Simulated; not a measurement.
Predict the output of the script below (the Python package of the program (0.2.0)).

Script `scan_ch5bosi.py`:
```python
"""Potential curve of CH5BOSi along one bond."""

import warnings

import dft
import numpy as np

BASIS_SET = "6-31G*"
FUNCTIONAL = "CAM-B3LYP"

warnings.simplefilter("ignore", dft.DeckWarning)

molecule = (
    dft.Crystal.molecule()
    .atom("B", [-0.8355, 1.18, 0.1118])
    .atom("C", [0.4879, 0.4515, -0.0712])
    .atom("O", [0.4573, -0.3061, -1.2221])
    .atom("Si", [0.4756, -1.3541, 0.1961])
    .atom("H", [-1.2285, 1.9942, -0.7376])
    .atom("H", [-1.5385, 1.0808, 1.0692])
    .atom("H", [1.4862, 0.9791, 0.0778])
    .atom("H", [-0.8866, -1.9822, 0.2135])
    .atom("H", [1.6707, -2.0895, 0.3454])
)

symbols = [site.symbol for site in molecule.cartesian_sites]
start = np.array([site.position_ang for site in molecule.cartesian_sites])
axis = (start[0] - start[1]) / np.linalg.norm(start[0] - start[1])
moving = [0, 4, 5]
lengths, energies = [1.339, 1.4, 1.461, 1.522, 1.583, 1.643, 1.704, 1.796], []
for length in lengths:
    xyz = start.copy()
    xyz[moving] += (length - np.linalg.norm(start[0] - start[1])) * axis
    point = dft.Crystal.molecule()
    for symbol, place in zip(symbols, xyz):
        point = point.atom(symbol, place.tolist())
    job = (
        point.calculation()
        .basis(gaussian=BASIS_SET)
        .functional(FUNCTIONAL)
    )
    rep = job.run(threads=1, pin="off").report
    energies.append(rep["free_energy_ev"])
    print(f"r = {length:6.3f} A  E = {energies[-1]:.5f} eV  <S^2> = {abs(rep['mean_field']['state']['spin_squared']):.3f}")

# quartic fit about the minimum
fit = np.polynomial.Polynomial.fit(lengths, np.array(energies) - min(energies), 4).convert()
roots = [r.real for r in fit.deriv().roots() if abs(r.imag) < 1e-9 and fit.deriv(2)(r.real) > 0]
r_e = min(roots, key=lambda r: abs(r - lengths[int(np.argmin(energies))]))
print(f"minimum of the fit at {r_e:.4f} A, force constant {fit.deriv(2)(r_e):.2f} eV/A^2")
```

```console
$ python scan_ch5bosi.py
r =  1.339 A  E = -11713.86604 eV  <S^2> = 0.000
r =  1.400 A  E = -11714.36169 eV  <S^2> = 0.000
r =  1.461 A  E = -11714.65414 eV  <S^2> = 0.000
r =  1.522 A  E = -11714.79384 eV  <S^2> = 0.000
r =  1.583 A  E = -11714.81934 eV  <S^2> = 0.000
r =  1.643 A  E = -11714.76171 eV  <S^2> = 0.000
r =  1.704 A  E = -11714.64140 eV  <S^2> = 0.000
r =  1.796 A  E = -11714.37948 eV  <S^2> = 0.000
minimum of the fit at 1.5676 A, force constant 24.29 eV/A^2
```

Notes:
- Total energies depend on the basis set; only differences at equal settings carry meaning.
- The rest of the molecule is held rigid at a force-field or estimated start geometry, and the basis set is modest; single-reference methods fail as a bond breaks.
- The orbitals are restricted, so S² is zero by construction.
- Timing: 22 s on 1 thread of Arm Neoverse V1, with other jobs on the host, peak memory 0.22 GiB.
